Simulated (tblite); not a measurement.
# C6H11NO2: the cost of one run

Programs: tblite 0.8.0 and PySCF 2.14.0, with density-fitted response routines of our own. Each step states its level of theory. These are calculated values for one molecule in the gas phase, unless marked as measured. Atoms are numbered from 0 throughout.

## (1) The molecule as given

20 atoms, charge 0, multiplicity 1; geometry from: force field or distance geometry start.

Bonds of the start (Å): C0–C1 1.31, C1–C2 1.50, C2–N3 1.45, N3–C4 1.44, C4–O5 1.25, C4–C6 1.47, C6–O7 1.37, O7–C8 1.37, C0–H9 1.09, C0–H10 1.11, C1–H11 1.11, C2–H12 1.12, C2–H13 1.10, N3–H14 1.04, C6–H15 1.11, C6–H16 1.13, C8–H17 1.09, C8–H18 1.12, C8–H19 1.13.

## (2) Optimising the geometry with GFN2-xTB

Job settings and geometry (Å):

```
{"job": {"kind": "relax", "xc": "GFN2-xTB", "basis": "xTB"}, "charge": 0, "multiplicity": 1}
C     -3.973400    -0.323300    -0.010900
C     -2.805900    -0.669100     0.476200
C     -1.594000     0.209400     0.460500
N     -0.562900    -0.458500    -0.306600
C      0.676300     0.262000    -0.414900
O      0.686700     1.388800     0.136500
C      1.800700    -0.320600    -1.167500
O      2.947100     0.431000    -1.234100
C      3.552700     0.752800    -0.053300
H     -4.141900     0.654800    -0.468100
H     -4.811200    -1.050700     0.058200
H     -2.702000    -1.667000     0.940700
H     -1.898500     1.179500    -0.016500
H     -1.276200     0.497800     1.473800
H     -0.686600    -1.399700    -0.722700
H      1.410900    -0.620700    -2.159400
H      2.101000    -1.294200    -0.677100
H      2.963800     1.332700     0.656800
H      4.500700     1.320900    -0.258700
H      3.807500    -0.215100     0.464700
```

Command:

```bash
OMP_NUM_THREADS=1 python probes_run.py task.json out
```

One launch serves the whole session: the jobs run in the order shown.

Q: Estimate the wall time and peak memory of this first job on 1 thread of Arm Neoverse V2, shared host.

About 1.6 s, with a peak of 0.18 GiB.
